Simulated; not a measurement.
# Rb2: the potential curve near its minimum, part 2 of 3

The task, for Rb2: the potential curve near its minimum.

Gaussian bases. Earlier steps stand in the parts before.

## Step 15: Bond length 4.1051 Å, PBE-D4/def2-QZVPP

Input file input.yaml:

```yaml
crystal:
  periodic: [false, false, false]
  atoms:
    - { symbol: Rb, position_ang: [0.0, 0.0, 0.0] }
    - { symbol: Rb, position_ang: [0.0, 0.0, 4.1051] }
basis:
  gaussian: { orbitals: def2-QZVPP.json }
hamiltonian:
  xc: pbe
  dispersion: d4
```

Launch:

```console
$ dft run input.yaml --threads 2 --pin off --max-ram 5120MiB --backend cpu --events-out ev --progress --plain --runs-dir out
```

Standard output, cut to the lines that bear on the results:

```text
Warning: RAYON_NUM_THREADS=2 ignored (pool sized by the plan → 2); use --threads N
[...]
Functional definition: PBE
[...]
686 factors; their error is unknown
[...]
mean field -1311.16532015 eV, -48.1844367757 hartree, gradient 1.2e-5 eV, S^2 0.000000; 0 other end points of the search recorded, 0 dependent functions left out
reference -1311.16536013 eV, -48.1844382451 hartree; 9, 9 occupied and 117, 117 virtual orbitals, 686 factors
Total energy: -1311.17684891 eV, -48.1848604497 hartree
```

Run time: 3.5 s. Hardware: 2 threads of Intel Xeon at 2.50GHz (Skylake/Cascade Lake), shared host; peak memory 0.15 GiB.

## Step 16: Bond length 4.2126 Å, PBE-D4/def2-QZVPP

input.yaml: that of step 15 with these lines changed.

```diff
@@ -4,3 +4,3 @@
     - { symbol: Rb, position_ang: [0.0, 0.0, 0.0] }
-    - { symbol: Rb, position_ang: [0.0, 0.0, 4.1051] }
+    - { symbol: Rb, position_ang: [0.0, 0.0, 4.2126] }
 basis:
```

Launch:

```console
$ dft run input.yaml --threads 2 --pin off --max-ram 5120MiB --backend cpu --events-out ev --progress --plain --runs-dir out
```

Standard output, cut to the lines that bear on the results:

```text
Warning: RAYON_NUM_THREADS=2 ignored (pool sized by the plan → 2); use --threads N
[...]
Functional definition: PBE
[...]
686 factors; their error is unknown
[...]
mean field -1311.17190124 eV, -48.1846786265 hartree, gradient 1.2e-5 eV, S^2 0.000000; 0 other end points of the search recorded, 0 dependent functions left out
reference -1311.17194143 eV, -48.1846801031 hartree; 9, 9 occupied and 117, 117 virtual orbitals, 686 factors
Total energy: -1311.18334436 eV, -48.1850991534 hartree
```

Run time: 4.3 s. Hardware: 2 threads of Intel Xeon at 2.50GHz (Skylake/Cascade Lake), shared host; peak memory 0.15 GiB.

## Step 17: Bond length 4.2986 Å, PBE-D4/def2-QZVPP

input.yaml: that of step 16 with these lines changed.

```diff
@@ -4,3 +4,3 @@
     - { symbol: Rb, position_ang: [0.0, 0.0, 0.0] }
-    - { symbol: Rb, position_ang: [0.0, 0.0, 4.2126] }
+    - { symbol: Rb, position_ang: [0.0, 0.0, 4.2986] }
 basis:
```

Launch:

```console
$ dft run input.yaml --threads 2 --pin off --max-ram 5120MiB --backend cpu --events-out ev --progress --plain --runs-dir out
```

Standard output, cut to the lines that bear on the results:

```text
Warning: RAYON_NUM_THREADS=2 ignored (pool sized by the plan → 2); use --threads N
[...]
Functional definition: PBE
[...]
686 factors; their error is unknown
[...]
mean field -1311.17273050 eV, -48.1847091010 hartree, gradient 1.2e-5 eV, S^2 0.000000; 0 other end points of the search recorded, 0 dependent functions left out
reference -1311.17277083 eV, -48.1847105831 hartree; 9, 9 occupied and 117, 117 virtual orbitals, 686 factors
Total energy: -1311.18412311 eV, -48.1851277718 hartree
```

Run time: 4.1 s. Hardware: 2 threads of Intel Xeon at 2.50GHz (Skylake/Cascade Lake), shared host; peak memory 0.15 GiB.

## Step 18: Bond length 4.406 Å, PBE-D4/def2-QZVPP

input.yaml: that of step 17 with these lines changed.

```diff
@@ -4,3 +4,3 @@
     - { symbol: Rb, position_ang: [0.0, 0.0, 0.0] }
-    - { symbol: Rb, position_ang: [0.0, 0.0, 4.2986] }
+    - { symbol: Rb, position_ang: [0.0, 0.0, 4.406] }
 basis:
```

Launch:

```console
$ dft run input.yaml --threads 2 --pin off --max-ram 5120MiB --backend cpu --events-out ev --progress --plain --runs-dir out
```

Standard output, cut to the lines that bear on the results:

```text
Warning: RAYON_NUM_THREADS=2 ignored (pool sized by the plan → 2); use --threads N
[...]
Functional definition: PBE
[...]
686 factors; their error is unknown
[...]
mean field -1311.16896135 eV, -48.1845705872 hartree, gradient 1.2e-5 eV, S^2 0.000000; 0 other end points of the search recorded, 0 dependent functions left out
reference -1311.16900185 eV, -48.1845720758 hartree; 9, 9 occupied and 117, 117 virtual orbitals, 686 factors
Total energy: -1311.18034489 eV, -48.1849889248 hartree
```

Run time: 4.2 s. Hardware: 2 threads of Intel Xeon at 2.50GHz (Skylake/Cascade Lake), shared host; peak memory 0.15 GiB.

## Step 19: Bond length 4.535 Å, PBE-D4/def2-QZVPP

input.yaml: that of step 18 with these lines changed.

```diff
@@ -4,3 +4,3 @@
     - { symbol: Rb, position_ang: [0.0, 0.0, 0.0] }
-    - { symbol: Rb, position_ang: [0.0, 0.0, 4.406] }
+    - { symbol: Rb, position_ang: [0.0, 0.0, 4.535] }
 basis:
```

Launch:

```console
$ dft run input.yaml --threads 2 --pin off --max-ram 5120MiB --backend cpu --events-out ev --progress --plain --runs-dir out
```

Standard output, cut to the lines that bear on the results:

```text
Warning: RAYON_NUM_THREADS=2 ignored (pool sized by the plan → 2); use --threads N
[...]
Functional definition: PBE
[...]
686 factors; their error is unknown
[...]
mean field -1311.15842964 eV, -48.1841835542 hartree, gradient 1.2e-5 eV, S^2 0.000000; 0 other end points of the search recorded, 0 dependent functions left out
reference -1311.15847035 eV, -48.1841850502 hartree; 9, 9 occupied and 117, 117 virtual orbitals, 686 factors
Total energy: -1311.16999397 eV, -48.1846085356 hartree
```

It took 4 s on 2 threads of Intel Xeon at 2.50GHz (Skylake/Cascade Lake), shared host; peak memory 0.15 GiB.

## Step 20: Bond length 4.6854 Å, PBE-D4/def2-QZVPP

input.yaml: that of step 19 with these lines changed.

```diff
@@ -4,3 +4,3 @@
     - { symbol: Rb, position_ang: [0.0, 0.0, 0.0] }
-    - { symbol: Rb, position_ang: [0.0, 0.0, 4.535] }
+    - { symbol: Rb, position_ang: [0.0, 0.0, 4.6854] }
 basis:
```

Launch:

```console
$ dft run input.yaml --threads 2 --pin off --max-ram 5120MiB --backend cpu --events-out ev --progress --plain --runs-dir out
```

Standard output, cut to the lines that bear on the results:

```text
Warning: RAYON_NUM_THREADS=2 ignored (pool sized by the plan → 2); use --threads N
[...]
Functional definition: PBE
[...]
686 factors; their error is unknown
[...]
mean field -1311.13943040 eV, -48.1834853449 hartree, gradient 1.1e-5 eV, S^2 0.000000; 0 other end points of the search recorded, 0 dependent functions left out
reference -1311.13947132 eV, -48.1834868489 hartree; 9, 9 occupied and 117, 117 virtual orbitals, 686 factors
Total energy: -1311.15198297 eV, -48.1839466435 hartree
```

Run time: 3.7 s. Hardware: 2 threads of Intel Xeon at 2.50GHz (Skylake/Cascade Lake), shared host; peak memory 0.15 GiB.

## Step 21: Bond length 4.9003 Å, PBE-D4/def2-QZVPP

input.yaml: that of step 20 with these lines changed.

```diff
@@ -4,3 +4,3 @@
     - { symbol: Rb, position_ang: [0.0, 0.0, 0.0] }
-    - { symbol: Rb, position_ang: [0.0, 0.0, 4.6854] }
+    - { symbol: Rb, position_ang: [0.0, 0.0, 4.9003] }
 basis:
```

Launch:

```console
$ dft run input.yaml --threads 2 --pin off --max-ram 5120MiB --backend cpu --events-out ev --progress --plain --runs-dir out
```

Standard output, cut to the lines that bear on the results:

```text
Warning: RAYON_NUM_THREADS=2 ignored (pool sized by the plan → 2); use --threads N
[...]
Functional definition: PBE
[...]
686 factors; their error is unknown
[...]
mean field -1311.10290886 eV, -48.1821432031 hartree, gradient 1.0e-5 eV, S^2 0.000000; 0 other end points of the search recorded, 0 dependent functions left out
reference -1311.10295007 eV, -48.1821447177 hartree; 9, 9 occupied and 117, 117 virtual orbitals, 686 factors
Total energy: -1311.12397021 eV, -48.1829171936 hartree
```

It took 4.2 s on 2 threads of Intel Xeon at 2.50GHz (Skylake/Cascade Lake), shared host; peak memory 0.15 GiB.

## Step 22: Bond length 3.7827 Å, r2SCAN-D4/def2-QZVPP

Input file input.yaml:

```yaml
crystal:
  periodic: [false, false, false]
  atoms:
    - { symbol: Rb, position_ang: [0.0, 0.0, 0.0] }
    - { symbol: Rb, position_ang: [0.0, 0.0, 3.7827] }
basis:
  gaussian: { orbitals: def2-QZVPP.json }
hamiltonian:
  xc: r2scan
  dispersion: d4
```

Launch:

```console
$ dft run input.yaml --threads 2 --pin off --max-ram 5120MiB --backend cpu --events-out ev --progress --plain --runs-dir out
```

Standard output, cut to the lines that bear on the results:

```text
Warning: RAYON_NUM_THREADS=2 ignored (pool sized by the plan → 2); use --threads N
[...]
Functional definition: r2SCAN
[...]
686 factors; their error is unknown
[...]
mean field -1311.59743191 eV, -48.2003165900 hartree, gradient 7.1e-6 eV, S^2 0.000000; 0 other end points of the search recorded, 0 dependent functions left out
reference -1311.59744678 eV, -48.2003171366 hartree; 9, 9 occupied and 117, 117 virtual orbitals, 686 factors
Total energy: -1311.59906328 eV, -48.2003765419 hartree
```

Run time: 6.3 s. Hardware: 2 threads of Intel Xeon at 2.50GHz (Skylake/Cascade Lake), shared host; peak memory 0.18 GiB.

## Step 23: Bond length 3.9547 Å, r2SCAN-D4/def2-QZVPP

input.yaml: that of step 22 with these lines changed.

```diff
@@ -4,3 +4,3 @@
     - { symbol: Rb, position_ang: [0.0, 0.0, 0.0] }
-    - { symbol: Rb, position_ang: [0.0, 0.0, 3.7827] }
+    - { symbol: Rb, position_ang: [0.0, 0.0, 3.9547] }
 basis:
```

Launch:

```console
$ dft run input.yaml --threads 2 --pin off --max-ram 5120MiB --backend cpu --events-out ev --progress --plain --runs-dir out
```

Standard output, cut to the lines that bear on the results:

```text
Warning: RAYON_NUM_THREADS=2 ignored (pool sized by the plan → 2); use --threads N
[...]
Functional definition: r2SCAN
[...]
686 factors; their error is unknown
[...]
mean field -1311.64821826 eV, -48.2021829538 hartree, gradient 2.3e-6 eV, S^2 0.000000; 0 other end points of the search recorded, 0 dependent functions left out
reference -1311.64823307 eV, -48.2021834981 hartree; 9, 9 occupied and 117, 117 virtual orbitals, 686 factors
Total energy: -1311.64984739 eV, -48.2022428233 hartree
```

It took 6.5 s on 2 threads of Intel Xeon at 2.50GHz (Skylake/Cascade Lake), shared host; peak memory 0.18 GiB.

## Step 24: Bond length 4.1051 Å, r2SCAN-D4/def2-QZVPP

input.yaml: that of step 23 with these lines changed.

```diff
@@ -4,3 +4,3 @@
     - { symbol: Rb, position_ang: [0.0, 0.0, 0.0] }
-    - { symbol: Rb, position_ang: [0.0, 0.0, 3.9547] }
+    - { symbol: Rb, position_ang: [0.0, 0.0, 4.1051] }
 basis:
```

Launch:

```console
$ dft run input.yaml --threads 2 --pin off --max-ram 5120MiB --backend cpu --events-out ev --progress --plain --runs-dir out
```

Standard output, cut to the lines that bear on the results:

```text
Warning: RAYON_NUM_THREADS=2 ignored (pool sized by the plan → 2); use --threads N
[...]
Functional definition: r2SCAN
[...]
686 factors; their error is unknown
[...]
mean field -1311.67623296 eV, -48.2032124753 hartree, gradient 6.1e-5 eV, S^2 0.000000; 0 other end points of the search recorded, 0 dependent functions left out
reference -1311.67624771 eV, -48.2032130173 hartree; 9, 9 occupied and 117, 117 virtual orbitals, 686 factors
Total energy: -1311.67786276 eV, -48.2032723693 hartree
```

Wall time 6.2 s (2 threads of Intel Xeon at 2.50GHz (Skylake/Cascade Lake), shared host); peak memory 0.18 GiB.

## Step 25: Bond length 4.2126 Å, r2SCAN-D4/def2-QZVPP

input.yaml: that of step 24 with these lines changed.

```diff
@@ -4,3 +4,3 @@
     - { symbol: Rb, position_ang: [0.0, 0.0, 0.0] }
-    - { symbol: Rb, position_ang: [0.0, 0.0, 4.1051] }
+    - { symbol: Rb, position_ang: [0.0, 0.0, 4.2126] }
 basis:
```

Launch:

```console
$ dft run input.yaml --threads 2 --pin off --max-ram 5120MiB --backend cpu --events-out ev --progress --plain --runs-dir out
```

Standard output, cut to the lines that bear on the results:

```text
Warning: RAYON_NUM_THREADS=2 ignored (pool sized by the plan → 2); use --threads N
[...]
Functional definition: r2SCAN
[...]
686 factors; their error is unknown
[...]
mean field -1311.68789345 eV, -48.2036409905 hartree, gradient 3.1e-6 eV, S^2 0.000000; 0 other end points of the search recorded, 0 dependent functions left out
reference -1311.68790817 eV, -48.2036415314 hartree; 9, 9 occupied and 117, 117 virtual orbitals, 686 factors
Total energy: -1311.68952741 eV, -48.2037010371 hartree
```

Wall time 5.6 s (2 threads of Intel Xeon at 2.50GHz (Skylake/Cascade Lake), shared host); peak memory 0.18 GiB.

## Step 26: Bond length 4.2986 Å, r2SCAN-D4/def2-QZVPP

input.yaml: that of step 25 with these lines changed.

```diff
@@ -4,3 +4,3 @@
     - { symbol: Rb, position_ang: [0.0, 0.0, 0.0] }
-    - { symbol: Rb, position_ang: [0.0, 0.0, 4.2126] }
+    - { symbol: Rb, position_ang: [0.0, 0.0, 4.2986] }
 basis:
```

Launch:

```console
$ dft run input.yaml --threads 2 --pin off --max-ram 5120MiB --backend cpu --events-out ev --progress --plain --runs-dir out
```

Standard output, cut to the lines that bear on the results:

```text
Warning: RAYON_NUM_THREADS=2 ignored (pool sized by the plan → 2); use --threads N
[...]
Functional definition: r2SCAN
[...]
686 factors; their error is unknown
[...]
mean field -1311.69258720 eV, -48.2038134823 hartree, gradient 3.2e-5 eV, S^2 0.000000; 0 other end points of the search recorded, 0 dependent functions left out
reference -1311.69260190 eV, -48.2038140227 hartree; 9, 9 occupied and 117, 117 virtual orbitals, 686 factors
Total energy: -1311.69422885 eV, -48.2038738120 hartree
```

Run time: 5.4 s. Hardware: 2 threads of Intel Xeon at 2.50GHz (Skylake/Cascade Lake), shared host; peak memory 0.18 GiB.

## Step 27: Bond length 4.406 Å, r2SCAN-D4/def2-QZVPP

input.yaml: that of step 26 with these lines changed.

```diff
@@ -4,3 +4,3 @@
     - { symbol: Rb, position_ang: [0.0, 0.0, 0.0] }
-    - { symbol: Rb, position_ang: [0.0, 0.0, 4.2986] }
+    - { symbol: Rb, position_ang: [0.0, 0.0, 4.406] }
 basis:
```

Launch:

```console
$ dft run input.yaml --threads 2 --pin off --max-ram 5120MiB --backend cpu --events-out ev --progress --plain --runs-dir out
```

Standard output, cut to the lines that bear on the results:

```text
Warning: RAYON_NUM_THREADS=2 ignored (pool sized by the plan → 2); use --threads N
[...]
Functional definition: r2SCAN
[...]
686 factors; their error is unknown
[...]
mean field -1311.69316273 eV, -48.2038346327 hartree, gradient 3.0e-6 eV, S^2 0.000000; 0 other end points of the search recorded, 0 dependent functions left out
reference -1311.69317742 eV, -48.2038351727 hartree; 9, 9 occupied and 117, 117 virtual orbitals, 686 factors
Total energy: -1311.69482441 eV, -48.2038956985 hartree
```

It took 5.9 s on 2 threads of Intel Xeon at 2.50GHz (Skylake/Cascade Lake), shared host; peak memory 0.18 GiB.

## Step 28: Bond length 4.535 Å, r2SCAN-D4/def2-QZVPP

input.yaml: that of step 27 with these lines changed.

```diff
@@ -4,3 +4,3 @@
     - { symbol: Rb, position_ang: [0.0, 0.0, 0.0] }
-    - { symbol: Rb, position_ang: [0.0, 0.0, 4.406] }
+    - { symbol: Rb, position_ang: [0.0, 0.0, 4.535] }
 basis:
```

Launch:

```console
$ dft run input.yaml --threads 2 --pin off --max-ram 5120MiB --backend cpu --events-out ev --progress --plain --runs-dir out
```

Standard output, cut to the lines that bear on the results:

```text
Warning: RAYON_NUM_THREADS=2 ignored (pool sized by the plan → 2); use --threads N
[...]
Functional definition: r2SCAN
[...]
686 factors; their error is unknown
[...]
mean field -1311.68700910 eV, -48.2036084911 hartree, gradient 3.2e-5 eV, S^2 0.000000; 0 other end points of the search recorded, 0 dependent functions left out
reference -1311.68702379 eV, -48.2036090308 hartree; 9, 9 occupied and 117, 117 virtual orbitals, 686 factors
Total energy: -1311.68872774 eV, -48.2036716498 hartree
```

Wall time 5.6 s (2 threads of Intel Xeon at 2.50GHz (Skylake/Cascade Lake), shared host); peak memory 0.18 GiB.

[end of part 2 of 3]
